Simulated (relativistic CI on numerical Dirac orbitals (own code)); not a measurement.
# Pa²⁺: one ion under different settings

How much do the settings matter for Pa²⁺? One ion, several inputs.

The numbers are computed with relativistic CI on numerical Dirac orbitals (own code) version 3 (Dirac-Coulomb-Breit CI, KLI orbitals optimised for each configuration, model QED (radiative potential, 1s self-energy scaled to tabulated hydrogen-like ionisation energies), numerical settings as typed), except any that are marked as measured or tabulated.

### Step 1. The atom as given

* ion: Pa²⁺ (Pa III)
* nuclear charge: 91
* electrons: 89
* isotope: A = 231

### Step 2. The usual input

Settings of the run:

```ini
atom Pa  Z=91  charge=2  electrons=89
nucleus A=231  rms_radius_fm=5.6995
hamiltonian dirac-coulomb  breit=on  qed=on  c_scale=1
orbitals kli  potential=per-configuration
slater_scale 1
correlation none
mixing on
grid step=0.0125 r_max=107.9
scf mixing=0.4 start=green max_iterations=150 tolerance=2e-08 node_fill=0.05
configurations
  [Rn] 5f2 6d
  [Rn] 5f 6d2
  [Rn] 5f3
  [Rn] 6d3
  [Rn] 5f 7s2
end
```

Run with:

```bash
python run_levels.py task.json out
```

The settings of every run stand in task.json; they run in order.

The program writes no log. Results of the run, from its result record (rounded, main fields):

```text
{
  "status": "converged",
  "levels [i, E_cm, J2, conf, term, w_term, w_jj]": [
    [0, 0, 11, "5f2 6d", "4K", 0.7208, 0.974],
    [1, 2946.2985, 9, "5f2 6d", "2H", 0.6287, 0.4893],
    [2, 3249.0754, 5, "5f2 6d", "4G", 0.7554, 0.7023],
    [3, 3941.0848, 13, "5f2 6d", "4K", 0.915, 0.6142],
    [4, 4093.9039, 9, "5f 6d2", "4I*", 0.594, 0.7057],
    [5, 4264.2173, 11, "5f2 6d", "2H", 0.4578, 0.6334],
    [6, 4413.707, 9, "5f2 6d", "4I", 0.5784, 0.4745],
    [7, 5024.7966, 7, "5f2 6d", "4H", 0.7151, 0.6976],
    [8, 5401.9199, 7, "5f 6d2", "4H*", 0.6777, 0.7681],
    [9, 5827.1174, 7, "5f2 6d", "4G", 0.7275, 0.5449],
    [10, 6803.1721, 11, "5f2 6d", "4I", 0.9176, 0.5553],
    [11, 7706.6354, 11, "5f 6d2", "4I*", 0.7248, 0.5807],
    [12, 7798.9056, 9, "5f2 6d", "4H", 0.8004, 0.5562],
    [13, 7805.1975, 15, "5f2 6d", "4K", 0.9978, 0.6909],
    "... 16 more rows left out ..."
  ],
  "total_energy [Ha]": -27212.258343,
  "n_levels_all": 250,
  "overlap": 1.42661e-11,
  "scf_iterations": [15, 13, 14, 12, 13],
  "orbital_energies [Ha]": {"1s": -4135.5, "2s": -769.424, "2p1/2": -742.156, "2p3/2": -609.282, "3s": -193.898, "3p1/2": -181.387, "3p3/2": -150.87, "3d3/2": -130.794, "3d5/2": -124.567, "4s": -49.5722, "4p1/2": -43.9253, "4p3/2": -36.0142, "4d3/2": -26.9495, "4d5/2": -25.4881, "4f5/2": -13.5922, "4f7/2": -13.216, "5s": -11.2847, "5p1/2": -9.11733, "5p3/2": -7.294, "5d3/2": -4.11854, "5d5/2": -3.85123, "6s": -2.2444, "6p1/2": -1.62673, "6p3/2": -1.32931, "5f5/2": -0.670487, "5f7/2": -0.645128, "6d3/2": -0.646889, "6d5/2": -0.623801},
  "configurations [conf, odd, states, E_av_Ha, breit_Ha, qed_Ha]": [
    ["5f2 6d", 0, 910, -27273.59504, 36.09, 25.35],
    ["5f 6d2", 1, 630, -27273.58368, 36.09, 25.35],
    ["5f3", 1, 364, -27273.52616, 36.09, 25.35],
    ["6d3", 0, 120, -27273.48115, 36.1, 25.35],
    ["5f 7s2", 1, 14, -27273.55247, 36.1, 25.35]
  ],
  "scf_steps of the first configuration [iteration, E_Ha, residual, outer_eigenvalue_Ha]": [
    [1, -27232.73569, 2.83, -1.05],
    [2, -27269.70443, 1.02, -0.6661],
    [3, -27273.21209, 0.347, -0.6082],
    [4, -27273.53671, 0.168, -0.6579],
    [5, -27273.5941, 0.052, -0.6599],
    [6, -27273.59247, 0.0085, -0.6352],
    [7, -27273.59446, 0.00484, -0.633],
    [8, -27273.59519, 0.00323, -0.628],
    [9, -27273.59508, 0.00171, -0.6264],
    [10, -27273.59505, 0.000786, -0.6251],
    [11, -27273.59505, 0.000385, -0.6244],
    [12, -27273.59504, 9.7e-07, -0.6238],
    [13, -27273.59504, 4.19e-07, -0.6238],
    [14, -27273.59504, 1.04e-07, -0.6238],
    [15, -27273.59504, 1.63e-08, -0.6238]
  ]
}
```

Run time: 1.9 s. Hardware: 1 thread, shared host.

### Step 3. Breit term off, start potential previous

Settings of the run:

```ini
atom Pa  Z=91  charge=2  electrons=89
nucleus A=231  rms_radius_fm=5.6995
hamiltonian dirac-coulomb  breit=off  qed=on  c_scale=1
orbitals kli  potential=per-configuration
slater_scale 1
correlation none
mixing on
grid step=0.0125 r_max=107.9
scf mixing=0.4 start=previous max_iterations=150 tolerance=2e-08 node_fill=0.05
configurations
  [Rn] 5f2 6d
  [Rn] 5f 6d2
  [Rn] 5f3
  [Rn] 6d3
  [Rn] 5f 7s2
end
```

Main fields:

```text
{
  "status": "converged",
  "levels [i, E_cm, J2, conf, term, w_term]": [
    [0, 0, 11, "5f2 6d", "4K", 0.7179],
    [1, 3036.2619, 9, "5f2 6d", "2H", 0.5929],
    [2, 3280.7051, 5, "5f2 6d", "4G", 0.7464],
    [3, 3671.1354, 9, "5f 6d2", "4I*", 0.6138],
    [4, 4118.7063, 13, "5f2 6d", "4K", 0.9128],
    [5, 4455.6195, 11, "5f2 6d", "2H", 0.4487],
    [6, 4510.4533, 9, "5f2 6d", "4I", 0.5344],
    [7, 4739.9409, 7, "5f 6d2", "4H*", 0.6818],
    "... 22 more rows left out ..."
  ],
  "total_energy [Ha]": -27248.350886,
  "n_levels_all": 250,
  "overlap": 1.42642e-11,
  "scf_iterations": [14, 10, 10, 10, 11],
  "orbital_energies [Ha]": {"1s": -4135.5, "2s": -769.424, "2p1/2": -742.156, "2p3/2": -609.282, "3s": -193.898, "3p1/2": -181.387, "3p3/2": -150.87, "3d3/2": -130.794, "3d5/2": -124.567, "4s": -49.5722, "4p1/2": -43.9253, "4p3/2": -36.0142, "4d3/2": -26.9495, "4d5/2": -25.4881, "4f5/2": -13.5922, "4f7/2": -13.216, "5s": -11.2847, "5p1/2": -9.11733, "5p3/2": -7.294, "5d3/2": -4.11854, "5d5/2": -3.85123, "6s": -2.2444, "6p1/2": -1.62673, "6p3/2": -1.32931, "5f5/2": -0.670487, "5f7/2": -0.645128, "6d3/2": -0.646889, "6d5/2": -0.623801},
  "configurations [conf, odd, states, E_av_Ha, breit_Ha, qed_Ha]": [
    ["5f2 6d", 0, 910, -27273.59504, 0, 25.35],
    ["5f 6d2", 1, 630, -27273.58368, 0, 25.35],
    ["5f3", 1, 364, -27273.52616, 0, 25.35],
    ["6d3", 0, 120, -27273.48115, 0, 25.35],
    ["5f 7s2", 1, 14, -27273.55247, 0, 25.35]
  ],
  "scf_steps of the first configuration [iteration, E_Ha, residual, outer_eigenvalue_Ha]": [
    [1, -27267.78052, 1.21, -0.4562],
    [2, -27273.21406, 0.332, -0.6834],
    [3, -27273.51237, 0.162, -0.6884],
    [4, -27273.58633, 0.0504, -0.6914],
    [5, -27273.59162, 0.0312, -0.6779],
    [6, -27273.59489, 0.0105, -0.6407],
    [7, -27273.59492, 0.00647, -0.6351],
    [8, -27273.59502, 0.00139, -0.6264],
    [9, -27273.59504, 0.0011, -0.6258],
    [10, -27273.59504, 0.000441, -0.6246],
    [11, -27273.59504, 6.47e-05, -0.6239],
    [12, -27273.59504, 5.04e-07, -0.6238],
    [13, -27273.59504, 2.33e-07, -0.6238],
    [14, -27273.59504, 1.32e-08, -0.6238]
  ]
}
```

Run time: 1.5 s. Hardware: 1 thread, shared host.

### Step 4. Iteration limit 20, node fill 0.5, speed-of-light factor 2

Settings of the run:

```ini
atom Pa  Z=91  charge=2  electrons=89
nucleus A=231  rms_radius_fm=5.6995
hamiltonian dirac-coulomb  breit=on  qed=on  c_scale=2
orbitals kli  potential=per-configuration
slater_scale 1
correlation none
mixing on
grid step=0.0125 r_max=107.9
scf mixing=0.4 start=green max_iterations=20 tolerance=2e-08 node_fill=0.5
configurations
  [Rn] 5f2 6d
  [Rn] 5f 6d2
  [Rn] 5f3
  [Rn] 6d3
  [Rn] 5f 7s2
end
```

Main fields:

```text
{
  "status": "converged",
  "levels [i, E_cm, J2, conf, term, w_term]": [
    [0, 0, 9, "5f3", "4I*", 0.9696],
    [1, 985.41438, 11, "5f3", "4I*", 0.9832],
    [2, 2064.1423, 13, "5f3", "4I*", 0.9887],
    [3, 3214.057, 15, "5f3", "4I*", 0.985],
    [4, 7986.3523, 3, "5f3", "4F*", 0.9266],
    [5, 8153.2214, 9, "5f3", "2H*", 0.7504],
    [6, 8509.9915, 5, "5f3", "4F*", 0.9462],
    [7, 8993.8412, 3, "5f3", "4S*", 0.9337],
    "... 22 more rows left out ..."
  ],
  "total_energy [Ha]": -25452.917201,
  "n_levels_all": 250,
  "overlap": 1.61099e-11,
  "scf_iterations": [13, 13, 13, 12, 12],
  "orbital_energies [Ha]": {"1s": -3709.35, "2s": -650.704, "2p1/2": -628.474, "2p3/2": -602.679, "3s": -163.293, "3p1/2": -152.68, "3p3/2": -146.854, "3d3/2": -127.694, "3d5/2": -126.184, "4s": -41.2291, "4p1/2": -36.3941, "4p3/2": -34.899, "4d3/2": -26.1938, "4d5/2": -25.8429, "4f5/2": -13.9992, "4f7/2": -13.9025, "5s": -9.28508, "5p1/2": -7.45145, "5p3/2": -7.11148, "5d3/2": -4.04788, "5d5/2": -3.98329, "6s": -1.85535, "6p1/2": -1.35312, "6p3/2": -1.29972, "5f5/2": -0.736797, "5f7/2": -0.729489, "6d3/2": -0.637507, "6d5/2": -0.631824},
  "configurations [conf, odd, states, E_av_Ha, breit_Ha, qed_Ha]": [
    ["5f2 6d", 0, 910, -25473.77922, 8.071, 12.93],
    ["5f 6d2", 1, 630, -25473.6326, 8.071, 12.93],
    ["5f3", 1, 364, -25473.82454, 8.07, 12.93],
    ["6d3", 0, 120, -25473.37752, 8.072, 12.93],
    ["5f 7s2", 1, 14, -25473.4013, 8.072, 12.93]
  ],
  "scf_steps of the first configuration [iteration, E_Ha, residual, outer_eigenvalue_Ha]": [
    [1, -25454.22539, 2.36, -1.015],
    [2, -25473.01357, 0.638, -0.6757],
    [3, -25473.71825, 0.216, -0.6188],
    [4, -25473.84141, 0.0794, -0.6534],
    [5, -25473.80135, 0.033, -0.6419],
    [6, -25473.78145, 0.00333, -0.6324],
    [7, -25473.77756, 0.00145, -0.6314],
    [8, -25473.77928, 7.93e-05, -0.6319],
    [9, -25473.77924, 1.39e-05, -0.6318],
    [10, -25473.77922, 3.48e-06, -0.6318],
    [11, -25473.77922, 5.3e-08, -0.6318],
    [12, -25473.77922, 3.29e-08, -0.6318],
    [13, -25473.77922, 8.06e-10, -0.6318]
  ]
}
```

Wall time 1.7 s (1 thread, shared host).

A changed speed of light describes a fictitious ion. The QED potentials keep the true α.

### Step 5. Slater scale 0.5

Settings of the run:

```ini
atom Pa  Z=91  charge=2  electrons=89
nucleus A=231  rms_radius_fm=5.6995
hamiltonian dirac-coulomb  breit=on  qed=on  c_scale=1
orbitals kli  potential=per-configuration
slater_scale 0.5
correlation none
mixing on
grid step=0.0125 r_max=107.9
scf mixing=0.4 start=green max_iterations=150 tolerance=2e-08 node_fill=0.05
configurations
  [Rn] 5f2 6d
  [Rn] 5f 6d2
  [Rn] 5f3
  [Rn] 6d3
  [Rn] 5f 7s2
end
```

Main fields:

```text
{
  "status": "converged",
  "levels [i, E_cm, J2, conf, term, w_term]": [
    [0, 0, 11, "5f2 6d", "4K", 0.6792],
    [1, 2015.9481, 5, "5f2 6d", "4G", 0.6109],
    [2, 2018.9647, 9, "5f2 6d", "4I", 0.674],
    [3, 2951.5458, 7, "5f2 6d", "4H", 0.7051],
    [4, 3794.6518, 9, "5f2 6d", "2H", 0.6764],
    [5, 3843.1582, 13, "5f2 6d", "4K", 0.8777],
    [6, 4082.9047, 11, "5f2 6d", "2H", 0.3465],
    [7, 4438.9847, 9, "5f 6d2", "4I*", 0.6495],
    "... 22 more rows left out ..."
  ],
  "total_energy [Ha]": -27212.223628,
  "n_levels_all": 250,
  "overlap": 1.42661e-11,
  "scf_iterations": [15, 13, 14, 12, 13],
  "orbital_energies [Ha]": {"1s": -4135.5, "2s": -769.424, "2p1/2": -742.156, "2p3/2": -609.282, "3s": -193.898, "3p1/2": -181.387, "3p3/2": -150.87, "3d3/2": -130.794, "3d5/2": -124.567, "4s": -49.5722, "4p1/2": -43.9253, "4p3/2": -36.0142, "4d3/2": -26.9495, "4d5/2": -25.4881, "4f5/2": -13.5922, "4f7/2": -13.216, "5s": -11.2847, "5p1/2": -9.11733, "5p3/2": -7.294, "5d3/2": -4.11854, "5d5/2": -3.85123, "6s": -2.2444, "6p1/2": -1.62673, "6p3/2": -1.32931, "5f5/2": -0.670487, "5f7/2": -0.645128, "6d3/2": -0.646889, "6d5/2": -0.623801},
  "configurations [conf, odd, states, E_av_Ha, breit_Ha, qed_Ha]": [
    ["5f2 6d", 0, 910, -27273.59504, 36.09, 25.35],
    ["5f 6d2", 1, 630, -27273.58368, 36.09, 25.35],
    ["5f3", 1, 364, -27273.52616, 36.09, 25.35],
    ["6d3", 0, 120, -27273.48115, 36.1, 25.35],
    ["5f 7s2", 1, 14, -27273.55247, 36.1, 25.35]
  ],
  "scf_steps of the first configuration [iteration, E_Ha, residual, outer_eigenvalue_Ha]": [
    [1, -27232.73569, 2.83, -1.05],
    [2, -27269.70443, 1.02, -0.6661],
    [3, -27273.21209, 0.347, -0.6082],
    [4, -27273.53671, 0.168, -0.6579],
    [5, -27273.5941, 0.052, -0.6599],
    [6, -27273.59247, 0.0085, -0.6352],
    [7, -27273.59446, 0.00484, -0.633],
    [8, -27273.59519, 0.00323, -0.628],
    [9, -27273.59508, 0.00171, -0.6264],
    [10, -27273.59505, 0.000786, -0.6251],
    [11, -27273.59505, 0.000385, -0.6244],
    [12, -27273.59504, 9.7e-07, -0.6238],
    [13, -27273.59504, 4.19e-07, -0.6238],
    [14, -27273.59504, 1.04e-07, -0.6238],
    [15, -27273.59504, 1.63e-08, -0.6238]
  ]
}
```

Wall time 1.5 s (1 thread, shared host).

(Continued in part 2 of 2.)
